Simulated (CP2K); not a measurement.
# CH2I2 (SMILES ICI) at revPBE-D3(BJ)/TZV2P-MOLOPT-PBE-GTH (core potential), part 2 of 2

CP2K 2026.2. The steps go on from the part before.

### 3 The triplet

The input, gas.inp:

```
&FORCE_EVAL
 METHOD QS
 &DFT
  BASIS_SET_FILE_NAME BASIS_MOLOPT_UZH
  POTENTIAL_FILE_NAME POTENTIAL_UZH
  MULTIPLICITY 3
  SPIN_POLARIZED T
  ! Quickstep
  &QS
   METHOD GPW
   EPS_DEFAULT 1.0E-10
  &END QS
  &MGRID
   CUTOFF 400
   REL_CUTOFF 50
   NGRIDS 4
  &END MGRID
  &POISSON
   PERIODIC NONE
   POISSON_SOLVER MULTIPOLE
  &END POISSON
  &SCF
   SCF_GUESS ATOMIC
   EPS_SCF 1.0E-06
   MAX_SCF 30
   &OT
    MINIMIZER DIIS
    PRECONDITIONER FULL_ALL
   &END OT
   &OUTER_SCF
    EPS_SCF 1.0E-06
    MAX_SCF 10
   &END OUTER_SCF
  &END SCF
  ! functional
  &XC
   &XC_FUNCTIONAL
    &PBE
     PARAMETRIZATION REVPBE
    &END PBE
   &END XC_FUNCTIONAL
   &VDW_POTENTIAL
    POTENTIAL_TYPE PAIR_POTENTIAL
    &PAIR_POTENTIAL
     TYPE DFTD3(BJ)
     PARAMETER_FILE_NAME dftd3.dat
     REFERENCE_FUNCTIONAL revPBE
     R_CUTOFF 15
    &END PAIR_POTENTIAL
   &END VDW_POTENTIAL
  &END XC
  ! extra output
  &PRINT
   &MOMENTS
    PERIODIC F
    REFERENCE COM
    MAX_MOMENT 1
   &END MOMENTS
   &MO_CUBES
    NLUMO 5
    NHOMO -1
    WRITE_CUBE F
   &END MO_CUBES
   &HIRSHFELD OFF
   &END HIRSHFELD
  &END PRINT
 &END DFT
 ! atoms, cell and kinds
 &SUBSYS
  ! vacuum box
  &CELL
   ABC 9.6 9.1 9.6
   PERIODIC NONE
  &END CELL
  &COORD
   SCALED T
   I    0.36798438   0.38324176   0.63403646
   C    0.42175521   0.50294505   0.45209896
   I    0.63603646   0.49792308   0.39794271
   H    0.39359896   0.61675824   0.46979688
   H    0.36396354   0.45593407   0.36596354
  &END COORD
  &KIND I
   BASIS_SET TZV2P-MOLOPT-PBE-GTH-q7
   POTENTIAL GTH-PBE-q7
  &END KIND
  &KIND C
   BASIS_SET TZV2P-MOLOPT-PBE-GTH-q4
   POTENTIAL GTH-PBE-q4
  &END KIND
  &KIND H
   BASIS_SET TZV2P-MOLOPT-PBE-GTH-q1
   POTENTIAL GTH-PBE-q1
  &END KIND
 &END SUBSYS
&END FORCE_EVAL

&GLOBAL
 PROJECT_NAME gas
 RUN_TYPE ENERGY
 PRINT_LEVEL MEDIUM
&END GLOBAL
```

Started as:

```console
$ OMP_NUM_THREADS=1 cp2k.psmp -i gas.inp > gas.out 2>&1
```

The program printed:

```text
CP2K| version string:                                       CP2K version 2026.2
 CP2K| Input file name                                                   gas.inp

 GLOBAL| Basis set file name                                    BASIS_MOLOPT_UZH
 GLOBAL| Potential file name                                       POTENTIAL_UZH
 GLOBAL| Coordinate file name                                      __STD_INPUT__
 GLOBAL| Method name                                                        CP2K
 GLOBAL| Project name                                                        gas
 GLOBAL| Run type                                                         ENERGY
 GLOBAL| FFT library                                                       FFTW3
 GLOBAL| Diagonalization library                                       ScaLAPACK
 GLOBAL| Global print level                                               MEDIUM
 GLOBAL| Total number of message passing processes                             1
 GLOBAL| Number of threads for this process                                    1
 GLOBAL| CPU model name                     Intel(R) Xeon(R) Processor @ 2.70GHz

 CELL| Volume [angstrom^3]:                                           838.656000
 CELL| Vector a [angstrom]:       9.600     0.000     0.000   |a| =     9.600000
 CELL| Vector b [angstrom]:       0.000     9.100     0.000   |b| =     9.100000
 CELL| Vector c [angstrom]:       0.000     0.000     9.600   |c| =     9.600000
 CELL| Angle (b,c), alpha [degree]:                                    90.000000
 CELL| Angle (a,c), beta  [degree]:                                    90.000000
 CELL| Angle (a,b), gamma [degree]:                                    90.000000
 CELL| Numerically orthorhombic:                                             YES
 CELL| Periodicity                                                          NONE

 GENERATE|  Preliminary Number of Bonds generated:                             0
 GENERATE|  Achieved consistency in connectivity generation.

 PW_GRID| Information for grid number                                          1
 PW_GRID| Cutoff [a.u.]                                                     34.5
 PW_GRID| spherical cutoff:                                                   NO
 PW_GRID|   Bounds   1              0      49                Points:          50
 PW_GRID|   Bounds   2              0      49                Points:          50
 PW_GRID|   Bounds   3              0      49                Points:          50
 PW_GRID| Volume element (a.u.^3)  0.4528E-01     Volume (a.u.^3)      5659.5313
 PW_GRID| Grid span                                                    HALFSPACE

 DFT| Spin unrestricted (spin-polarized) Kohn-Sham calculation               UKS
 DFT| Multiplicity                                                             3
 DFT| Number of spin states                                                    2
 DFT| Charge                                                                   0
 DFT| Self-interaction correction (SIC)                                       NO
 DFT| Cutoffs: density                                              1.000000E-10
 DFT|          gradient                                             1.000000E-10
 DFT|          tau                                                  1.000000E-10
 DFT|          cutoff_smoothing_range                               0.000000E+00
 DFT| XC density smoothing                                                  NONE
 DFT| XC derivatives                                                          PW

 FUNCTIONAL| PBE:

 vdW POTENTIAL|                                                   Pair Potential
 vdW POTENTIAL|          DFT-D3 (Version 3.1)
 vdW POTENTIAL|          Potential Form: S. Grimme et al, JCP 132: 154104 (2010)
 vdW POTENTIAL|          BJ Damping: S. Grimme et al, JCC 32: 1456 (2011)
 vdW POTENTIAL|          Cutoff Radius [Bohr]:                             28.35
 vdW POTENTIAL|          s6 Scaling Factor:                               1.0000
 vdW POTENTIAL|          a1 Damping Factor:                               0.5238
 vdW POTENTIAL|          s8 Scaling Factor:                               2.3550
 vdW POTENTIAL|          a2 Damping Factor:                               3.5016
 vdW POTENTIAL|          Cutoff for CN calculation:                   0.1000E-05

 QS| Method:                                                                 GPW
 QS| Density plane wave grid type                        NON-SPHERICAL FULLSPACE
 QS| Number of grid levels:                                                    4
 QS| Density cutoff [a.u.]:                                                200.0
 QS| Multi grid cutoff [a.u.]: 1) grid level                               200.0
 QS|                           2) grid level                                66.7
 QS|                           3) grid level                                22.2
 QS|                           4) grid level                                 7.4
 QS| Grid level progression factor:                                          3.0
 QS| Relative density cutoff [a.u.]:                                        25.0
 QS| Interaction thresholds: eps_pgf_orb:                                1.0E-05
 QS|                         eps_filter_matrix:                          0.0E+00
 QS|                         eps_core_charge:                            1.0E-12
 QS|                         eps_rho_gspace:                             1.0E-10
 QS|                         eps_rho_rspace:                             1.0E-10
 QS|                         eps_gvg_rspace:                             1.0E-05
 QS|                         eps_ppl:                                    1.0E-02
[... 166 lines left out ...]
  Step     Update method      Time    Convergence         Total energy    Change
[... 3 lines left out ...]
  Decoupling Energy:                                               0.0047747967
[... 3 lines left out ...]
  Decoupling Energy:                                               0.0009532207
[... 3 lines left out ...]
  Decoupling Energy:                                               0.0002937437
[... 3 lines left out ...]
  Decoupling Energy:                                               0.0005093578
[... 3 lines left out ...]
  Decoupling Energy:                                               0.0003346088
[... 3 lines left out ...]
  Decoupling Energy:                                               0.0003505705
[... 3 lines left out ...]
  Decoupling Energy:                                               0.0003630968
[... 3 lines left out ...]
  Decoupling Energy:                                               0.0003522463
[... 3 lines left out ...]
  Decoupling Energy:                                               0.0003601081
[... 3 lines left out ...]
  Decoupling Energy:                                               0.0003674623
[... 3 lines left out ...]
  Decoupling Energy:                                               0.0003703858
[... 3 lines left out ...]
  Decoupling Energy:                                               0.0003726434
[... 3 lines left out ...]
  Decoupling Energy:                                               0.0003733108
[... 3 lines left out ...]
  Decoupling Energy:                                               0.0003736890
[... 3 lines left out ...]
  Decoupling Energy:                                               0.0003740942
[... 12 lines left out ...]
  Hartree energy:                                              27.65894994869831
[... 1 line left out ...]
  Dispersion energy:                                           -0.01210777343981
[... 3 lines left out ...]
  outer SCF iter =    1 RMS gradient =   0.51E-04 energy =        -29.7014149258
[... 14 lines left out ...]
  Decoupling Energy:                                               0.0003746268
[... 3 lines left out ...]
  Decoupling Energy:                                               0.0003744886
[... 3 lines left out ...]
  Decoupling Energy:                                               0.0003746612
[... 3 lines left out ...]
  Decoupling Energy:                                               0.0003748145
[... 3 lines left out ...]
  Decoupling Energy:                                               0.0003748621
[... 3 lines left out ...]
  Decoupling Energy:                                               0.0003747939
[... 3 lines left out ...]
  Decoupling Energy:                                               0.0003748192
[... 3 lines left out ...]
  Decoupling Energy:                                               0.0003748268
[... 1 line left out ...]
  Decoupling Energy:                                               0.0003748266
    16 OT DIIS     0.15E+00    4.6     0.00000081       -29.7014352623 -9.96E-10

  *** SCF run converged in    16 steps ***

  Electronic density on regular grids:        -20.0000000000        0.0000000000
  Core density on regular grids:               19.9999999964       -0.0000000036
  Total charge density on r-space grids:       -0.0000000036
  Total charge density g-space grids:          -0.0000000036

  Overlap energy of the core charge distribution:               0.00000077231125
  Self energy of the core charge distribution:                -65.51088883929737
  Core Hamiltonian energy:                                     15.14576228883663
  Hartree energy:                                              27.65885613088236
  Exchange-correlation energy:                                 -6.98305784163096
  Dispersion energy:                                           -0.01210777343981

  Total energy:                                               -29.70143526233790

  outer SCF iter =    2 RMS gradient =   0.81E-06 energy =        -29.7014352623
  outer SCF loop converged in   2 iterations or   46 steps

  Integrated spin density:                                          2.0000000000
  Integrated absolute spin density:                                 2.0413546955
  Ideal and single determinant S**2 :                    2.000000       2.003826

 !-----------------------------------------------------------------------------!
                     Mulliken Population Analysis

 #  Atom  Element  Kind  Atomic population (alpha,beta) Net charge  Spin moment
       1     I        1         3.922110     3.087844    -0.009955     0.834266
       2     C        2         2.230358     1.850026    -0.080385     0.380332
       3     I        1         3.922292     3.084640    -0.006931     0.837652
       4     H        3         0.462529     0.488631     0.048840    -0.026102
       5     H        3         0.462711     0.488859     0.048430    -0.026148
 # Total charge and spin       11.000000     9.000000     0.000000     2.000000

 !-----------------------------------------------------------------------------!

 ELECTRIC/MAGNETIC MOMENTS
  Reference Point [Bohr]              9.02504172      7.63696489      9.29538583
  Charges
    Electronic=    -20.00000000    Core=    20.00000000    Total=     0.00000000
  Dipoles are based on the traditional operator.
  Dipole moment [Debye]
    X= -0.8149242E+00 Y=  0.6255129E+00 Z= -0.6733096E+00  Total=      1.2282971

  Eigenvalues of the occupied subspace spin            1
 ---------------------------------------------
      -0.71674304     -0.65129632     -0.57066013     -0.40421990
      -0.36696087     -0.34283965     -0.26906373     -0.25890652
      -0.24922528     -0.24095791     -0.10095009
 Fermi Energy [eV] :   -2.746992

  Eigenvalues of the occupied subspace spin            2
 ---------------------------------------------
      -0.69898053     -0.63191956     -0.55703595     -0.39719905
      -0.33777968     -0.32927617     -0.24344142     -0.24096035
      -0.23293891
 Fermi Energy [eV] :   -6.338590

  Using OT eigensolver for additional unoccupied orbitals spin            1
  Lowest Eigenvalues of the unoccupied subspace spin            1
 -----------------------------------------------------
 WARNING : did not converge in ot_eigensolver
 number of iterations          299  exceeded maximum
 current gradient / target gradient   1.9801845717756030E-004  /    1.0000000000000001E-005
      -0.04324469      0.04425253      0.05877538      0.07247901
       0.08710098

  Using OT eigensolver for additional unoccupied orbitals spin            2
  Lowest Eigenvalues of the unoccupied subspace spin            2
 -----------------------------------------------------
 WARNING : did not converge in ot_eigensolver
 number of iterations          299  exceeded maximum
 current gradient / target gradient   2.0894424718626638E-004  /    1.0000000000000001E-005
      -0.22306220     -0.06131220     -0.02589462      0.04917025
       0.06891999

 HOMO - LUMO gap [eV] :    1.570244
 HOMO - LUMO gap [eV] :    0.268759

 ENERGY| Total FORCE_EVAL ( QS ) energy [hartree]            -29.701435262337895

 MEMORY| Estimated peak process memory [MiB]                                1003

 -------------------------------------------------------------------------------
 ----                             MULTIGRID INFO                            ----
 -------------------------------------------------------------------------------
 count for grid        1:          17013          cutoff [a.u.]          200.00
 count for grid        2:          20238          cutoff [a.u.]           66.67
 count for grid        3:           8972          cutoff [a.u.]           22.22
 count for grid        4:           3822          cutoff [a.u.]            7.41
 total gridlevel count  :          50045

 -------------------------------------------------------------------------------
 -                                                                             -
 -                                T I M I N G                                  -
 -                                                                             -
 -------------------------------------------------------------------------------
 SUBROUTINE                       CALLS  ASD         SELF TIME        TOTAL TIME
                                MAXIMUM       AVERAGE  MAXIMUM  AVERAGE  MAXIMUM
 CP2K                                 1  1.0    0.087    0.087  225.338  225.338
 qs_energies                          1  2.0    0.001    0.001  224.193  224.193
 scf_env_do_scf                       1  3.0    0.000    0.000  217.101  217.101
 scf_env_do_scf_inner_loop           46  4.0    0.012    0.012  209.339  209.339
 qs_ks_update_qs_env                 48  5.0    0.001    0.001  181.861  181.861
 rebuild_ks_matrix                   46  6.0    0.000    0.000  181.845  181.845
 qs_ks_build_kohn_sham_matrix        46  7.0    0.023    0.023  181.845  181.845
 qs_vxc_create                       46  8.0    0.003    0.003  146.513  146.513
 xc_vxc_pw_create                    46  9.0    3.395    3.395  146.510  146.510
 fft_wrap_pw1pw2                   1529 10.4    0.070    0.070  120.030  120.030
 fft_wrap_pw1pw2_200                971 11.9    2.409    2.409  116.181  116.181
 xc_rho_set_and_dset_create          46 10.0    3.213    3.213   85.979   85.979
 xc_pw_derive                       552 11.0    0.021    0.021   78.809   78.809
 xc_pw_divergence                    92 10.0    0.013    0.013   54.335   54.335
 fft3d_s                           1530 12.4   54.087   54.087   54.143   54.143
 -------------------------------------------------------------------------------

 -------------------------------------------------------------------------------
```

Wall time 3.8 min (1 thread of Intel Xeon at 2.70GHz, shared host); peak memory 0.98 GiB.

### 4 Summary of results

What follows sums up all 2 parts.

Level: revPBE-D3(BJ)/TZV2P-MOLOPT-PBE-GTH (core potential).

| quantity | value |
| --- | --- |
| singlet: total energy | -29.82825 Eh |
| singlet: dipole moment | 1.24 D |
| singlet: HOMO energy | -6.11 eV |
| singlet: LUMO energy | -2.52 eV |
| singlet: HOMO–LUMO gap | 3.59 eV |
| singlet: dispersion energy | -31.79 kJ/mol |
| triplet: total energy | -29.70144 Eh |
| triplet: dipole moment | 1.23 D |
| triplet: HOMO energy (highest over α and β) | -2.75 eV |
| triplet: dispersion energy | -31.79 kJ/mol |
| triplet: ⟨S²⟩ | 2.004 |
| vertical energy of the triplet above the singlet | 3.451 eV |

At this shape the triplet lies 3.45 eV (80 kcal/mol) above the singlet.
